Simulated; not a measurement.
**Ac: a line through an energy map**

How does the energy of Ac (Fm-3m, No. 225; 1 atom in the cell) vary with normal strain along x, at normal strain along y = 3.75 %?

Computed with an electronic-structure code (DFT PBE, scalar-relativistic, plane waves, PAW, unless a step's input says otherwise).

9 further runs of the same task are left out: 9 set aside as unsound or not needed.

**1. The starting structure**

It takes space group Fm-3m (No. 225, cubic). The conventional cell has a = 5.667 Å, b = 5.667 Å, c = 5.667 Å, α = 90.00°, β = 90.00°, γ = 90.00°. Ac (site symmetry m-3m) has 12 Ac at 4.01 Å as nearest neighbours.

As a file:

```cif
data_structure
_symmetry_space_group_name_H-M 'Fm-3m'
_symmetry_Int_Tables_number 225
_cell_length_a 5.6674
_cell_length_b 5.6674
_cell_length_c 5.6674
_cell_angle_alpha 90.000
_cell_angle_beta 90.000
_cell_angle_gamma 90.000
_cell_volume 182.03
loop_
_atom_site_label
_atom_site_type_symbol
_atom_site_symmetry_multiplicity
_atom_site_Wyckoff_symbol
_atom_site_fract_x
_atom_site_fract_y
_atom_site_fract_z
_atom_site_occupancy
Ac1 Ac 4 a 0.00000 0.00000 0.00000 1
```

It is the result of an earlier relaxation at this level (volume 45.51 Å³/atom; gap on the mesh: none (metal)).

**2. Plan of the line**

The energy is mapped over two homogeneous strains (x along [1 0 0], y along [0 1 0], z along [0 0 1] of the conventional cell).

First coordinate, normal strain along x: 9 values from −15.00 %. Second coordinate, normal strain along y: 9 values from −15.00 %.

Nothing else is relaxed (symmetry fixes all fractional coordinates). Energies count from the relaxed crystal. Points are written as (first, second).

**3. Grid point (−15.00 %, 3.75 %)**

Input file input.yaml:

```yaml
crystal:
  lattice:
    - [0.0, 2.9399533993, 2.8336900234]
    - [2.4086365199, 0.0, 2.8336900234]
    - [2.4086365199, 2.9399533993, 0.0]
  atoms:
    - { symbol: Ac, position: [0.0, 0.0, 0.0] }
basis:
  ecutwfc: 600
  ecutrho_ratio: 5
kpoints:
  mp_grid: { grid: [14, 14, 14] }
hamiltonian:
  xc: pbe
scf:
  occupations: { method: gaussian, width: 0.15 }
output:
  forces: true
  stress: true
  eigenvalues: true
  write_density: true
  write_potential: true
  elf: true
  volumetric_format: npy
```

Command:

```
$ dft run input.yaml --threads 2 --pin off --max-ram 5120MiB --backend cpu --events-out ev --progress --plain --runs-dir out
```

Standard output:

```text
Warning: RAYON_NUM_THREADS=2 ignored (pool sized by the plan → 2); use --threads N
Engine: dft, aarch64-unknown-linux-gnu
Pseudopotentials: kind: paw
Pseudopotential: Ac, paw, valence charge 21, recommended cutoff 590 eV (normal), Ac.paw
Functional definition: PBE
  parameter kappa = 0.804
  parameter beta = 0.06672455060314922
  exchange = pbe_x(kappa = kappa, mu = beta*pi^2/3)
  correlation = pbe_c(beta = beta)
Crystal: 1 atoms, lattice volume = 40.132 Å³
Basis set: ecut = 600 eV, 1349 PW (Γ), exchange–correlation on 80×72×72 points (8 copies of the dense FFT grid, shifted against one another)
Bands: 15, of which v1, the nominal top of the filled ones, is band 11 counted from 1 (10 counted from 0)
Symmetry: 8 space group operations
Space group: Fmmm (ITA 69), of the structure as read, at distance tolerance 3.4e-5 Å
k-points: 428 of 2744
Non-local potential: Ac, projectors of the file, l = 0: 3, l = 1: 3, l = 2: 3, l = 3: 3
PAW form: soft (Blöchl's): semilocal exchange-correlation on the pseudo side does not see the compensation charge
PAW one-centre angular grid: Ac, 590 points (default); XC on 64 Gauss nodes
Initial density: superposition of atomic densities (chi_scale 0.1, normalization cell)
Initial wavefunctions: pseudopotential atomic-orbital guess
Functional: x = pbe(κ = 0.804, μ = 0.2195149727645171), c = pbe(β = 0.06672455060314922)
SCF iter   1: F=—  HF=-16034.505040 eV  |F-HF|=—  |Δ(HF+E_count)|=         —  Δρ=1.06e-2  dr2=6.97e-2  ethr=3.10e-3  ⟨swp⟩=7.8  Hψ=43090  notcnv=0
preconditioner: auto → Kerker (q_TF=auto, 2.449 Å⁻¹)  [metal: Δε(μ)=0.010 eV  Ē_g=13.036 eV  σ=0.150 eV  W_gap=0.04  n_scr=12 (ndim 8)  ℏωp=17.6 eV  f_vac=0.000  D(μ)=1.78/eV (n_scr^D=14)]
SCF iter   2: F=—  HF=-16034.488164 eV  |F-HF|=—  |Δ(HF+E_count)|=   1.69e-2  Δρ=6.71e-3  dr2=2.98e-2  ethr=3.32e-4  ⟨swp⟩=2.0  Hψ=11094  notcnv=0  defer=13
SCF iter   3: F=—  HF=-16034.476547 eV  |F-HF|=—  |Δ(HF+E_count)|=   1.16e-2  Δρ=1.29e-3  dr2=5.54e-4  ethr=1.42e-4  ⟨swp⟩=2.0  Hψ=10456  notcnv=0  defer=13
SCF iter   4: F=—  HF=-16034.476560 eV  |F-HF|=—  |Δ(HF+E_count)|=   1.27e-5  Δρ=2.85e-4  dr2=2.60e-5  ethr=2.64e-6  ⟨swp⟩=2.1  Hψ=10498  notcnv=0  defer=13
SCF iter   5: F=—  HF=-16034.476565 eV  |F-HF|=—  |Δ(HF+E_count)|=   4.65e-6  Δρ=3.09e-5  dr2=2.23e-7  ethr=1.24e-7  ⟨swp⟩=2.0  Hψ=8383  notcnv=0  defer=13
SCF iter   6: F=-16034.476565 eV  HF=-16034.476565 eV  |F-HF|=6.74e-9  |Δ(HF+E_count)|=   1.09e-7  Δρ=7.16e-6  dr2=1.78e-8  ethr=4.76e-10  ⟨swp⟩=12.5  Hψ=55679  notcnv=0
SCF 1 converged in 6 iterations: F = -16034.476565 eV  dr2 = 1.78e-8
SCF converged after 6 iterations
Free energy (F): -16034.476565 eV
Harris-Foulkes:  -16034.476565 eV  (|F-HF|=6.74e-9)
Internal energy: -16034.456249 eV  (E = F + TS)
E sigma→0 (E₀):  -16034.466407 eV
Entropy (-TS):   -0.020316 eV (-20.316 meV/atom)
Fermi energy:    14.366870 eV
--- Per-component energies (eV) ---
  E_band       = -608.257814
  E_kinetic    = 397.260349
  E_local      = -3254.277470  (includes V_loc(G=0)·N_el)
  E_nonlocal   = 631.080768
  E_hartree    = 1138.786553
  E_xc         = -618.036689
  E_vxc        = -222.748805  (∫ρ·V_xc dr)
  E_paw        = -11651.158844  (= ΣΔE_a)
  E_vpaw       = -437.146463  (= ΣTr[D̂ρ^β])
  E_aug_tail   = 0.000666  (compensation charges beyond the density's cutoff)
  E_ewald      = -2678.111582
  E_smearing   = -0.020316  (= −TS)
  E_closure    = -0.000000  (closes the sum)
  Σ components = -16034.476565   (vs F -16034.476565, Δ=0.00e0)
--- Forces (eV/Å), atoms counted from 1 ---
  atom   1  Ac     0.00000000     0.00000000    -0.00000000
  max |Σ_I F_I| component: 2.37e-30 eV/Å
--- Stress (GPa, compression-positive) ---
        6.277295       0.000000      -0.000000
        0.000000       2.122701      -0.000000
       -0.000000      -0.000000       3.469965
  P = ⅓ Tr σ = 3.9567 GPa (39.567 kbar)
--- Band table (eV; the first three rows and the last of 428) ---
  k-point 0: bands = ["-60.1499", "-60.1473", "-60.1409", "-60.1405", "-60.1384", "-21.0513", "0.0018", "0.0498", "0.0576", "10.0981", "15.5268", "15.9442", "17.0475", "17.2194", "17.2603"]
  k-point 1: bands = ["-60.1499", "-60.1472", "-60.1409", "-60.1405", "-60.1385", "-21.0438", "-0.0774", "0.0015", "0.0484", "10.2911", "15.4779", "15.8500", "16.7724", "17.0581", "17.5777"]
  k-point 2: bands = ["-60.1499", "-60.1472", "-60.1409", "-60.1405", "-60.1385", "-21.0228", "-0.3682", "-0.0635", "0.0388", "10.8032", "15.2093", "15.7058", "16.7942", "16.9730", "17.4480"]
  k-point 427: bands = ["-60.1497", "-60.1458", "-60.1411", "-60.1404", "-60.1384", "-20.8592", "-1.7210", "-0.7203", "-0.2528", "12.0320", "13.2377", "17.5577", "17.8706", "19.0224", "19.2986"]
```

Wall time 13 s (2 threads of Arm Neoverse V2, shared host); peak memory 0.67 GiB.

The maps below are laid out on this run's own conventional cell (a, b, c = 4.817, 5.667, 5.880 Å).

Density in a lattice plane of the grid's cell (edges 4.82 and 5.88 Å, at 0.000 of the third edge), which holds Ac.

Ten even steps from '0' (-0.02 e/Å³) to '9' (46.97 e/Å³):
```
22100000000000000012
10000000000000000000
00000000000000000000
00000000000000000000
00000000000000000000
00000000000000000000
00000000000000000000
00000000001000000000
00000000122210000000
00000000129210000000
00000000122210000000
00000000001000000000
00000000000000000000
00000000000000000000
00000000000000000000
00000000000000000000
00000000000000000000
10000000000000000000
22100000000000000012
92100000000000000012
```
Columns run along the first of these edges and rows up along the second, over one cell in 20 and 20 even steps from the bottom left corner. Atoms in the plane (fractional): Ac at (0.00, 0.00), Ac at (0.50, 0.50).

ELF in the same plane.

Values, 12 rows by 10 columns:
```
0.26 0.56 0.61 0.23 0.33 0.51 0.33 0.23 0.61 0.56
0.67 0.61 0.30 0.16 0.24 0.27 0.24 0.16 0.30 0.61
0.23 0.19 0.14 0.14 0.19 0.23 0.19 0.14 0.14 0.19
0.27 0.24 0.16 0.30 0.61 0.67 0.61 0.30 0.16 0.24
0.51 0.33 0.23 0.61 0.56 0.26 0.56 0.61 0.23 0.33
0.56 0.34 0.28 0.66 0.23 0.00 0.23 0.66 0.28 0.34
0.51 0.33 0.23 0.61 0.56 0.26 0.56 0.61 0.23 0.33
0.27 0.24 0.16 0.30 0.61 0.67 0.61 0.30 0.16 0.24
0.23 0.19 0.14 0.14 0.19 0.23 0.19 0.14 0.14 0.19
0.67 0.61 0.30 0.16 0.24 0.27 0.24 0.16 0.30 0.61
0.26 0.56 0.61 0.23 0.33 0.51 0.33 0.23 0.61 0.56
0.00 0.23 0.66 0.28 0.34 0.56 0.34 0.28 0.66 0.23
```
Columns run along the first of these edges and rows up along the second, over one cell in 10 and 12 even steps from the bottom left corner. Atoms in the plane (fractional): Ac at (0.00, 0.00), Ac at (0.50, 0.50).

Both are smooth fields of the valence electrons: close to the nuclei they are not physical.

Maxima of ELF outside the ion cores: 0.56 between the atoms, 2.4 Å from Ac.

On the map this point reads 116 meV/atom.

**4. The run at (−11.25 %, 3.75 %)**

Input file input.yaml:

```yaml
crystal:
  lattice:
    - [0.0, 2.9399533993, 2.8336900234]
    - [2.5148998958, 0.0, 2.8336900234]
    - [2.5148998958, 2.9399533993, 0.0]
  atoms:
    - { symbol: Ac, position: [0.0, 0.0, 0.0] }
basis:
  ecutwfc: 600
  ecutrho_ratio: 5
kpoints:
  mp_grid: { grid: [14, 14, 14] }
hamiltonian:
  xc: pbe
scf:
  occupations: { method: gaussian, width: 0.15 }
output:
  forces: true
  stress: true
  eigenvalues: true
```

Command:

```
$ dft run input.yaml --threads 2 --pin off --max-ram 5120MiB --backend cpu --events-out ev --progress --plain --runs-dir out
```

Standard output:

```text
Warning: RAYON_NUM_THREADS=2 ignored (pool sized by the plan → 2); use --threads N
[... 8 set-up lines as earlier in the session ...]
Crystal: 1 atoms, lattice volume = 41.903 Å³
Basis set: ecut = 600 eV, 1391 PW (Γ), exchange–correlation on 80×72×72 points (8 copies of the dense FFT grid, shifted against one another)
Bands: 15, of which v1, the nominal top of the filled ones, is band 11 counted from 1 (10 counted from 0)
[... 1 set-up line as earlier in the session ...]
Space group: Fmmm (ITA 69), of the structure as read, at distance tolerance 3.5e-5 Å
k-points: 428 of 2744
[... 6 set-up lines as earlier in the session ...]
SCF iter   1: F=—  HF=-16034.557491 eV  |F-HF|=—  |Δ(HF+E_count)|=         —  Δρ=9.64e-3  dr2=6.15e-2  ethr=3.10e-3  ⟨swp⟩=7.8  Hψ=42776  notcnv=0
preconditioner: auto → Kerker (q_TF=auto, 2.432 Å⁻¹)  [metal: Δε(μ)=0.003 eV  Ē_g=13.006 eV  σ=0.150 eV  W_gap=0.01  n_scr=12 (ndim 8)  ℏωp=17.2 eV  f_vac=0.000  D(μ)=1.83/eV (n_scr^D=14)]
SCF iter   2: F=—  HF=-16034.543355 eV  |F-HF|=—  |Δ(HF+E_count)|=   1.41e-2  Δρ=6.13e-3  dr2=2.66e-2  ethr=2.93e-4  ⟨swp⟩=2.0  Hψ=10745  notcnv=0  defer=17
SCF iter   3: F=—  HF=-16034.533665 eV  |F-HF|=—  |Δ(HF+E_count)|=   9.69e-3  Δρ=1.24e-3  dr2=5.30e-4  ethr=1.27e-4  ⟨swp⟩=2.0  Hψ=10445  notcnv=0  defer=17
SCF iter   4: F=—  HF=-16034.533666 eV  |F-HF|=—  |Δ(HF+E_count)|=   1.49e-6  Δρ=2.72e-4  dr2=2.05e-5  ethr=2.52e-6  ⟨swp⟩=2.2  Hψ=10483  notcnv=0  defer=17
SCF iter   5: F=—  HF=-16034.533668 eV  |F-HF|=—  |Δ(HF+E_count)|=   1.52e-6  Δρ=4.32e-5  dr2=5.45e-7  ethr=9.78e-8  ⟨swp⟩=2.1  Hψ=8473  notcnv=0  defer=20
SCF iter   6: F=-16034.533668 eV  HF=-16034.533668 eV  |F-HF|=6.68e-9  |Δ(HF+E_count)|=   1.03e-7  Δρ=7.53e-6  dr2=2.15e-8  ethr=4.76e-10  ⟨swp⟩=9.2  Hψ=39688  notcnv=0
SCF 1 converged in 6 iterations: F = -16034.533668 eV  dr2 = 2.15e-8
SCF converged after 6 iterations
Free energy (F): -16034.533668 eV
Harris-Foulkes:  -16034.533668 eV  (|F-HF|=6.68e-9)
Internal energy: -16034.512833 eV  (E = F + TS)
E sigma→0 (E₀):  -16034.523250 eV
Entropy (-TS):   -0.020834 eV (-20.834 meV/atom)
Fermi energy:    13.694049 eV
--- Per-component energies (eV) ---
  E_band       = -623.605202
  E_kinetic    = 396.416804
  E_local      = -3314.766820  (includes V_loc(G=0)·N_el)
  E_nonlocal   = 630.907293
  E_hartree    = 1161.576942
  E_xc         = -617.676449
  E_vxc        = -222.248304  (∫ρ·V_xc dr)
  E_paw        = -11651.087446  (= ΣΔE_a)
  E_vpaw       = -437.068133  (= ΣTr[D̂ρ^β])
  E_aug_tail   = 0.000666  (compensation charges beyond the density's cutoff)
  E_ewald      = -2639.883824
  E_smearing   = -0.020834  (= −TS)
  E_closure    = 0.000000  (closes the sum)
  Σ components = -16034.533668   (vs F -16034.533668, Δ=0.00e0)
--- Forces (eV/Å), atoms counted from 1 ---
  atom   1  Ac     0.00000000     0.00000000     0.00000000
  max |Σ_I F_I| component: 0.00e0 eV/Å
--- Stress (GPa, compression-positive) ---
        4.114626       0.000000       0.000000
        0.000000       0.912510       0.000000
        0.000000       0.000000       2.100972
  P = ⅓ Tr σ = 2.3760 GPa (23.760 kbar)
--- Band table (eV; the first three rows and the last of 428) ---
  k-point 0: bands = ["-60.9092", "-60.9069", "-60.9033", "-60.9020", "-60.8991", "-21.7685", "-0.7948", "-0.7536", "-0.7523", "9.4498", "14.8547", "15.2426", "16.1808", "16.3579", "16.8334"]
  k-point 1: bands = ["-60.9092", "-60.9069", "-60.9033", "-60.9020", "-60.8991", "-21.7623", "-0.8654", "-0.7957", "-0.7582", "9.6286", "14.7999", "15.1621", "15.9195", "16.5864", "16.8380"]
  k-point 2: bands = ["-60.9091", "-60.9068", "-60.9033", "-60.9019", "-60.8991", "-21.7448", "-1.1207", "-0.8480", "-0.7696", "10.1086", "14.5166", "15.0937", "15.9529", "16.4097", "16.8814"]
  k-point 427: bands = ["-60.9091", "-60.9059", "-60.9032", "-60.9021", "-60.8990", "-21.6060", "-2.3048", "-1.4477", "-1.0910", "11.4697", "12.4982", "16.8283", "17.3193", "18.2626", "18.4724"]
```

Wall time 9.9 s (2 threads of Arm Neoverse V2, shared host); peak memory 0.69 GiB.

On the map this point reads 59 meV/atom.

(Continued in part 2 of 2.)
